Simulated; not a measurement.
# YBC: the cost of one run

Computed with an electronic-structure code (DFT PBE, scalar-relativistic, plane waves, PAW, unless a step's input says otherwise).

### Step 1. The system as given

It takes space group P6_3/mmc (No. 194, hexagonal). The conventional cell has a = 3.025 Å, b = 3.025 Å, c = 8.102 Å, α = 90.00°, β = 90.00°, γ = 120.00°. Around Y (site symmetry -3m) lie 6 B at 2.67 Å and 6 C at 2.67 Å and 6 Y at 3.03 Å. B (site symmetry -6m2) has 3 C at 1.75 Å as nearest neighbours. Around C (site symmetry -6m2) lie 3 B at 1.75 Å.

Coordinates:

```cif
data_structure
_symmetry_space_group_name_H-M 'P 1'
_symmetry_Int_Tables_number 1
_cell_length_a 3.0255
_cell_length_b 3.0255
_cell_length_c 8.1015
_cell_angle_alpha 90.000
_cell_angle_beta 90.000
_cell_angle_gamma 120.000
_cell_volume 64.22
loop_
_atom_site_label
_atom_site_type_symbol
_atom_site_fract_x
_atom_site_fract_y
_atom_site_fract_z
_atom_site_occupancy
Y1 Y 0.00000 0.00000 0.00000 1
Y2 Y 0.00000 0.00000 0.50000 1
B1 B 0.66667 0.33333 0.25000 1
B2 B 0.33333 0.66667 0.75000 1
C1 C 0.66667 0.33333 0.75000 1
C2 C 0.33333 0.66667 0.25000 1
```

The structure comes from the Materials Project (structure only).

### Step 2. A distortion that keeps the symmetry

Against the listed cell: strain xx, yy, zz, yz, xz, xy = +7.6, +7.6, -1.4, +0.0, +0.0, +0.0 %.

input.yaml reads:

```yaml
crystal:
  lattice:
    - [3.2557949995, 0.0, 0.0]
    - [-1.6278974997, 2.8196011791, 0.0]
    - [0.0, 0.0, 7.9891509315]
  atoms:
    - { symbol: "Y", position: [0.0, 0.0, 0.0] }
    - { symbol: "Y", position: [0.0, 0.0, 0.5] }
    - { symbol: B, position: [0.66666667, 0.33333333, 0.25] }
    - { symbol: B, position: [0.33333333, 0.66666667, 0.75] }
    - { symbol: C, position: [0.66666667, 0.33333333, 0.75] }
    - { symbol: C, position: [0.33333333, 0.66666667, 0.25] }
basis:
  ecutwfc: 420
kpoints:
  mp_grid: { grid: [15, 15, 6] }
hamiltonian:
  xc: pbe
scf:
  occupations: { method: gaussian, width: 0.1 }
output:
  forces: true
  stress: true
  eigenvalues: true
```

Started as:

```bash
> dft run input.yaml --threads 1 --pin off --max-ram 1331MiB --backend cpu --events-out ev --progress --plain --runs-dir out
```

What time and memory should one allow on 1 thread of an x86-64 CPU, shared host?

About 17 s, with a peak of 0.46 GiB.
